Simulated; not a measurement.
# Hf2Ge: what a guessed cell relaxes into

The task: take a trial cell of Hf2Ge to zero force and stress.

Computed with an electronic-structure code (DFT PBE, scalar-relativistic, plane waves, PAW, unless a step's input says otherwise).

## 1. The system as given

Symmetry: P4/mmm, No. 123, tetragonal system. Conventional cell: a = 5.185 Å, b = 5.185 Å, c = 5.034 Å, α = 90.00°, β = 90.00°, γ = 90.00°. Around Hf (site symmetry m2m) lie 3 Hf at 2.10 to 2.22 Å. Ge (site symmetry mmm) is surrounded by 4 Hf at 2.75 Å.

Structure file:

```cif
data_structure
_symmetry_space_group_name_H-M 'P 1'
_symmetry_Int_Tables_number 1
_cell_length_a 5.1853
_cell_length_b 5.1853
_cell_length_c 5.0339
_cell_angle_alpha 90.000
_cell_angle_beta 90.000
_cell_angle_gamma 90.000
_cell_volume 135.35
loop_
_atom_site_label
_atom_site_type_symbol
_atom_site_fract_x
_atom_site_fract_y
_atom_site_fract_z
_atom_site_occupancy
Hf1 Hf 0.21377 0.50000 0.00000 1
Hf2 Hf 0.78623 0.50000 0.00000 1
Hf3 Hf 0.50000 0.21377 0.00000 1
Hf4 Hf 0.50000 0.78623 0.00000 1
Ge1 Ge 0.00000 0.50000 0.50000 1
Ge2 Ge 0.50000 0.00000 0.50000 1
```

A structure generator made this guess: random cell by space group and Wyckoff sites (P4/mmm, No. 123). Lengths come from tabulated atomic sizes and are only a guess.

## 2. Probe: one point on a coarse mesh

input.yaml

```yaml
crystal:
  lattice:
    - [5.18532228, 0.0, 0.0]
    - [0.0, 5.18532228, 0.0]
    - [0.0, 0.0, 5.03392172]
  atoms:
    - { symbol: Hf, position: [0.2137699, 0.5, 0.0] }
    - { symbol: Hf, position: [0.7862301, 0.5, 0.0] }
    - { symbol: Hf, position: [0.5, 0.2137699, 0.0] }
    - { symbol: Hf, position: [0.5, 0.7862301, 0.0] }
    - { symbol: Ge, position: [0.0, 0.5, 0.5] }
    - { symbol: Ge, position: [0.5, 0.0, 0.5] }
basis:
  ecutwfc: 420
kpoints:
  mp_grid: { grid: [4, 4, 4] }
hamiltonian:
  xc: pbe
scf:
  occupations: { method: gaussian, width: 0.1 }
  lower_state_search: "off"
output:
  forces: true
  stress: true
  eigenvalues: true
```

Run with:

```sh
$ dft run input.yaml --threads 1 --pin off --max-ram 2560MiB --backend cpu --events-out ev --progress --plain --runs-dir out
```

The session goes on with these runs: coarse relaxation; relaxation on the finer mesh.

Before running it: what results should come out? Wanted: conventional cell; volume; energy over the elements; gap on the mesh.

The runs gave:

```
                              quantity                                                                      value
symmetry at the end (tolerance 0.05 Å)                                               space group P4/mmm (No. 123)
                     conventional cell  a = 7.045 Å, b = 7.045 Å, c = 4.482 Å, α = 90.00°, β = 90.00°, γ = 90.00°
                                volume                                                              37.07 Å³/atom
              energy over the elements                                                              +1.28 eV/atom
                       gap on the mesh                                                               none (metal)
```

The space group P4/mmm (No. 123) is kept, and the volume per atom grows by 64.3 % from the first guess. The formation energy is positive, so the separate elements lie lower. No finished test with a distortion of lower symmetry is shown, so the end may be a saddle point. The runs treat Hf without spin-orbit coupling.

Wall time of the runs with 6 atoms in the input, where recorded: PBE single point, 17 s; PBE cell relaxation (2 runs), 4.8 to 5.9 min each. They ran on one thread of Arm Neoverse V1. The times give a sense of scale, and aren't a controlled comparison. The hosts were shared, so the times are rough. The program was a development build.
